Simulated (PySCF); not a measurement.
# C₂H₁₂FNSi₃: a tour of settings, part 2 of 2

PySCF 2.14.0. Atoms count from 0. Earlier steps stand in the parts before.

## 6. Indirect couplings: PW91/MINI

What the job is given:

```
{"job": {"kind": "j", "xc": "PW91", "basis": "MINI", "scf": {"aux": "def2-universal-jkfit", "level_shift": 0.1}}, "charge": 0, "multiplicity": 1}
C     -2.625409     1.061318    -0.283121
N     -1.522140     0.184009     0.013850
C     -1.968330    -1.090419     0.513602
Si     0.043579     0.804813     0.380145
Si     1.604956    -0.875552     0.044331
Si     3.664175    -0.120863    -0.659226
F      3.692686     1.465970    -0.327534
H     -3.204716     1.308719     0.615309
H     -2.252256     1.984571    -0.717845
H     -3.298959     0.580706    -0.999176
H     -1.115126    -1.742402     0.688119
H     -2.629723    -1.566302    -0.217310
H     -2.525134    -0.986411     1.453982
H      0.155158     1.391700     1.736858
H      0.185291     1.926764    -0.555321
H      1.807064    -1.668376     1.275864
H      1.172492    -1.912241    -0.913128
H      4.858661    -0.594826     0.035234
H      3.947927    -0.141926    -2.092095
```

With the program's defaults for keys left out, this is: PW91/MINI indirect spin-spin coupling, non-relativistic, gas phase.

The log of the run:

```text
final grid: 145256 points
cycle   1  E = -1099.6479945456  dE =  1.989e-01  |g| = 4.985e-01  |ddm| = 6.070e+00
cycle   2  E = -1099.5050037893  dE =  1.430e-01  |g| = 9.139e-01  |ddm| = 3.199e+00
cycle   3  E = -1099.7498559900  dE = -2.449e-01  |g| = 2.090e-01  |ddm| = 1.430e+00
cycle   4  E = -1099.7658440963  dE = -1.599e-02  |g| = 5.070e-02  |ddm| = 4.294e-01
cycle   5  E = -1099.7670469649  dE = -1.203e-03  |g| = 8.945e-03  |ddm| = 1.419e-01
cycle   6  E = -1099.7670852570  dE = -3.829e-05  |g| = 3.242e-03  |ddm| = 3.272e-02
cycle   7  E = -1099.7670895094  dE = -4.252e-06  |g| = 1.396e-03  |ddm| = 8.831e-03
cycle   8  E = -1099.7670903950  dE = -8.855e-07  |g| = 3.161e-04  |ddm| = 3.640e-03
cycle   9  E = -1099.7670904512  dE = -5.620e-08  |g| = 6.171e-05  |ddm| = 1.230e-03
cycle  10  E = -1099.7670904554  dE = -4.233e-09  |g| = 2.067e-05  |ddm| = 3.927e-04
cycle  11  E = -1099.7670904560  dE = -5.948e-10  |g| = 7.460e-06  |ddm| = 1.486e-04
level shift removed, Fock matrix diagonalised once more
converged SCF energy = -1099.7670904560

Indirect spin-spin couplings (Hz)
  i      j    bonds     total        FC       PSO       DSO        SD
  0 C    1 N    1     -6.493    -6.730     0.747    -0.116    -0.394
  0 C    2 C    2     -0.097     0.092    -0.178    -0.012         -
  0 C    3 Si   2     -0.791    -0.926     0.083     0.019     0.033
  0 C    4 Si   3     -1.910    -1.938     0.002     0.040    -0.013
  0 C    7 H    1     73.227    72.339    -0.100     0.989         -
  0 C    8 H    1     71.695    70.706    -0.006     0.995         -
  0 C    9 H    1     73.370    72.426    -0.032     0.976         -
  0 C   10 H    3      4.782     5.265     0.006    -0.489         -
  0 C   11 H    3      0.741     0.786    -0.067     0.023         -
  0 C   12 H    3      0.119     0.191    -0.063    -0.009         -
  0 C   13 H    3     -0.929    -0.772    -0.032    -0.126         -
  0 C   14 H    3      0.976     0.921    -0.050     0.105         -
  0 C   16 H    4     -0.304    -0.165    -0.003    -0.135         -
  1 N    2 C    1     -6.511    -6.657     0.686    -0.118    -0.421
  1 N    3 Si   1      6.423     9.517    -3.295     0.059     0.143
  1 N    4 Si   2      4.330     4.346    -0.025     0.006     0.003
  1 N    5 Si   3      1.389     1.383     0.004    -0.010     0.010
  1 N    6 F    4     -1.814    -1.777    -0.052     0.041    -0.026
  1 N    7 H    2      0.620     0.540     0.038     0.007     0.036
  1 N    8 H    2     -0.163    -0.149     0.016    -0.024    -0.006
  1 N    9 H    2     -0.702    -0.669    -0.038    -0.008     0.013
  1 N   10 H    2     -0.315    -0.275     0.003    -0.039    -0.004
  1 N   11 H    2     -0.354    -0.313    -0.047    -0.011     0.017
  1 N   12 H    2      0.500     0.426     0.038     0.002     0.034
  1 N   13 H    2     -0.713    -0.604    -0.177     0.065     0.003
  1 N   14 H    2     -2.903    -2.823    -0.093    -0.015     0.028
  1 N   15 H    3     -0.206    -0.187    -0.059     0.031     0.009
  1 N   16 H    3     -0.179    -0.067    -0.066    -0.055     0.008
  1 N   17 H    4     -0.556    -0.604    -0.029     0.076     0.001
  2 C    3 Si   2     -0.778    -0.919     0.109     0.017     0.015
  2 C    4 Si   3      0.016     0.005     0.017    -0.016     0.010
  2 C    5 Si   4     -0.156    -0.177     0.002     0.024    -0.004
  2 C    7 H    3      0.150     0.224    -0.060    -0.015         -
  2 C    8 H    3      4.863     5.355     0.012    -0.503         -
  2 C    9 H    3      0.752     0.782    -0.065     0.035         -
  2 C   10 H    1     72.759    71.684     0.012     1.063         -
  2 C   11 H    1     73.594    72.624    -0.028     0.998         -
  2 C   12 H    1     72.677    71.754    -0.088     1.010         -
  2 C   13 H    3     -0.819    -0.655    -0.027    -0.137         -
  2 C   14 H    3      3.819     4.244    -0.005    -0.420         -
  2 C   16 H    4      0.349     0.219    -0.023     0.153         -
  3 Si   4 Si   1     26.427    27.274    -2.455     0.056     1.553
  3 Si   5 Si   2     -0.582    -0.542     0.041     0.000    -0.081
  3 Si   6 F    3     -0.091     0.163    -0.092    -0.098    -0.064
  3 Si   7 H    3      0.431     0.095     0.192     0.127     0.017
  3 Si   8 H    3     -0.599    -0.798     0.248    -0.090     0.042
  3 Si   9 H    3     -4.001    -4.350     0.114     0.281    -0.046
  3 Si  10 H    3     -0.868    -1.004     0.230    -0.111     0.017
  3 Si  11 H    3     -3.151    -3.461     0.093     0.277    -0.060
  3 Si  12 H    3      0.384     0.074     0.188     0.128    -0.005
  3 Si  13 H    1   -124.818  -125.408     1.324    -0.452    -0.281
  3 Si  14 H    1   -119.737  -120.210     1.183    -0.480    -0.229
  3 Si  15 H    2      1.583     1.530     0.025     0.054    -0.026
  3 Si  16 H    2      2.797     2.733     0.020     0.083    -0.039
  3 Si  17 H    3     -3.393    -3.523    -0.034     0.156     0.008
  3 Si  18 H    3     -0.556    -0.638    -0.026     0.087     0.020
  4 Si   5 Si   1      8.030     9.177    -2.557     0.053     1.357
  4 Si   6 F    2    -17.819    -9.174    -1.298     0.023    -7.369
  4 Si   7 H    4     -1.283    -1.412    -0.019     0.164    -0.015
  4 Si   8 H    4     -1.041    -1.136    -0.001     0.123    -0.027
  4 Si   9 H    4      1.205     1.083    -0.013     0.123     0.012
  4 Si  10 H    4      0.444     0.665    -0.025    -0.293     0.098
  4 Si  11 H    4     -0.897    -0.971    -0.018     0.063     0.029
  4 Si  12 H    4     -0.595    -0.696    -0.025     0.091     0.035
  4 Si  13 H    2    -15.558   -15.637     0.050     0.068    -0.039
  4 Si  14 H    2      1.573     1.454     0.083     0.076    -0.041
  4 Si  15 H    1   -104.576  -105.344     1.364    -0.395    -0.201
  4 Si  16 H    1   -106.261  -107.076     1.417    -0.403    -0.199
  4 Si  17 H    2     -7.593    -7.800     0.078     0.143    -0.013
  4 Si  18 H    2     -8.478    -8.689     0.089     0.135    -0.013
  5 Si   6 F    1    483.532   400.671    84.480    -0.360    -1.259
  5 Si  10 H    5     -0.318    -0.288    -0.014     0.056    -0.072
  5 Si  12 H    5      0.188     0.099    -0.016     0.120    -0.015
  5 Si  13 H    3     -1.196    -1.310     0.023     0.072     0.018
  5 Si  14 H    3     -0.482    -0.535     0.052    -0.018     0.020
  5 Si  15 H    2      2.060     1.991     0.057     0.041    -0.028
  5 Si  16 H    2      0.976     0.960     0.026     0.027    -0.037
  5 Si  17 H    1   -120.279  -120.776     1.188    -0.453    -0.237
  5 Si  18 H    1   -119.950  -120.449     1.195    -0.456    -0.241
  6 F    9 H    6     -0.345    -0.131     0.221    -0.417    -0.018
  6 F   10 H    6      0.561     0.056     0.754    -0.401     0.152
  6 F   13 H    4      1.032     1.278    -0.481     0.285    -0.050
  6 F   14 H    4      0.791     0.784    -0.756     0.818    -0.055
  6 F   15 H    3      2.462     0.865     2.337    -0.758     0.018
  6 F   16 H    3      5.314     4.868     1.725    -1.232    -0.047
  6 F   17 H    2     30.372    26.430     5.534    -0.639    -0.953
  6 F   18 H    2     30.133    26.111     5.626    -0.647    -0.957
  7 H    8 H    2     -7.838    -6.639     0.579    -1.777         -
  7 H    9 H    2     -6.382    -5.183     0.566    -1.766         -
  7 H   10 H    4     -1.472    -0.235     0.307    -1.544         -
  7 H   11 H    4      0.531     0.981     0.138    -0.588         -
  7 H   12 H    4      2.024     1.089    -0.300     1.236         -
  7 H   13 H    4      1.577     1.471    -0.053     0.158         -
  7 H   15 H    5     -0.323     0.211     0.100    -0.633         -
  7 H   16 H    5     -0.616     0.018     0.154    -0.788         -
  7 H   17 H    6     -0.449     0.088     0.082    -0.619         -
  7 H   18 H    6     -0.459     0.016     0.087    -0.562         -
  8 H    9 H    2     -8.703    -7.459     0.586    -1.830         -
  8 H   10 H    4     -0.533     0.954     0.356    -1.843         -
  8 H   11 H    4     -1.268    -0.052     0.301    -1.517         -
  8 H   12 H    4     -1.529    -0.232     0.323    -1.619         -
  8 H   13 H    4     -0.179     0.075     0.003    -0.257         -
  8 H   14 H    4      1.579    -0.208    -0.340     2.126         -
  8 H   15 H    5     -0.828    -0.044     0.120    -0.904         -
  8 H   16 H    5     -0.460    -0.027     0.070    -0.503         -
  8 H   17 H    6     -0.466     0.068     0.059    -0.593         -
  8 H   18 H    6     -0.157     0.020     0.014    -0.191         -
  9 H   10 H    4     -1.206    -0.027     0.294    -1.473         -
  9 H   11 H    4      1.595     0.361    -0.361     1.595         -
  9 H   12 H    4      0.668     1.059     0.122    -0.512         -
  9 H   13 H    4      0.412     1.591     0.253    -1.432         -
  9 H   14 H    4      0.184     0.742     0.142    -0.700         -
  9 H   15 H    5     -0.634     0.025     0.128    -0.786         -
  9 H   16 H    5     -0.164     0.001     0.038    -0.203         -
  9 H   17 H    6     -0.612    -0.064     0.081    -0.629         -
  9 H   18 H    6     -0.273    -0.001     0.043    -0.315         -
 10 H   11 H    2     -8.564    -7.488     0.563    -1.638         -
 10 H   12 H    2     -7.846    -6.804     0.557    -1.599         -
 10 H   13 H    4     -0.166     0.116     0.012    -0.293         -
 10 H   14 H    4     -0.392     0.963     0.152    -1.506         -
 10 H   15 H    5      1.391     0.060    -0.232     1.563         -
 10 H   16 H    5      1.475    -0.070    -0.270     1.815         -
 10 H   17 H    6     -0.367    -0.026     0.026    -0.367         -
 10 H   18 H    6     -0.363    -0.028     0.027    -0.362         -
 11 H   12 H    2     -6.577    -5.435     0.554    -1.696         -
 11 H   13 H    4     -0.505     0.690     0.255    -1.450         -
 11 H   14 H    4     -1.397    -0.326     0.191    -1.262         -
 11 H   15 H    5     -0.439    -0.053     0.091    -0.477         -
 11 H   16 H    5      0.255    -0.055    -0.043     0.354         -
 11 H   17 H    6     -0.494     0.028     0.077    -0.599         -
 11 H   18 H    6     -0.311     0.010     0.047    -0.367         -
 12 H   13 H    4      1.679     1.619    -0.047     0.106         -
 12 H   14 H    4     -0.670     0.628     0.211    -1.509         -
 12 H   16 H    5     -0.495    -0.061     0.136    -0.570         -
 12 H   17 H    6     -0.483     0.002     0.074    -0.559         -
 12 H   18 H    6     -0.560    -0.009     0.096    -0.647         -
 13 H   14 H    2      3.003     3.984    -0.009    -0.972         -
 13 H   15 H    3     -1.217    -1.327    -0.059     0.169         -
 13 H   16 H    3      3.676     5.105     0.130    -1.558         -
 13 H   17 H    4      0.653     1.129     0.035    -0.512         -
 13 H   18 H    4     -0.665     0.172     0.080    -0.917         -
 14 H   15 H    3      5.087     6.540     0.122    -1.575         -
 14 H   16 H    3     -0.673     0.014     0.046    -0.734         -
 14 H   17 H    4     -1.052    -0.214     0.067    -0.906         -
 15 H   16 H    2     -8.652    -7.989     0.069    -0.732         -
 15 H   17 H    3      0.236     0.094    -0.054     0.196         -
 15 H   18 H    3      4.688     6.070     0.112    -1.494         -
 16 H   17 H    3      1.154     2.045     0.073    -0.964         -
 16 H   18 H    3     -1.111    -1.198    -0.046     0.133         -
 17 H   18 H    2      6.274     7.614     0.033    -1.373         -
```

Wall time 13 s (1 thread of AMD EPYC 7B13, shared host).

This basis has no tight s functions, so the Fermi-contact terms are rough.

In short: J(Si5,F6) 483.5 Hz, J(Si3,H13) -122.3 Hz, J(Si5,H17) -120.1 Hz (means over like pairs).

## 7. Comparing the runs: spin-spin couplings

Couplings (Hz), each a mean over the pairs like the one named, with basis size and wall time:

| run | Si5–F6 | Si5–H17 | Si3–H13 | Si4–H15 | C0–H7 | Si3–Si4 | Si4–Si5 | functions | time |
| --- | --- | --- | --- | --- | --- | --- | --- | --- | --- |
| B97-2/pcSseg-1 | 231.8 | -216.7 | -203.1 | -176.6 | 135.2 | 103.1 | 95.0 | 200 | 95 s |
| PW91/MINI | 483.5 | -120.1 | -122.3 | -105.4 | 72.9 | 26.4 | 8.0 | 59 | 13 s |

## 8. Results

The summary covers parts 1 to 2.

| quantity | value |
| --- | --- |
| largest coupling of the table (B97-2/pcSseg-1) | 1J(Si,F) Si5–F6, 231.8 Hz |
| range of J(Si5,F6), mean over like pairs | 231.8 to 483.5 Hz |
| property runs in this session | 5, of which 2 failed and 2 gave unsound results |

**Reading.** Single values in the summary come from the first sound run of each kind (B97-2/pcSseg-1), which need not be the best level. Of the pairs tabulated at B97-2/pcSseg-1, Si5–F6 couples most strongly (231.8 Hz; Fermi contact 194.0 Hz). Couplings across rotatable bonds belong to this one conformer; where others are populated, the observed values are averages, and the simulated multiplets take (2 J gauche + J anti)/3 across rotating chain bonds. The coupling Si5–F6, as a mean over pairs of its kind, runs from 231.8 Hz (B97-2/pcSseg-1) to 483.5 Hz (PW91/MINI). Couplings from bases without tight functions are rough.
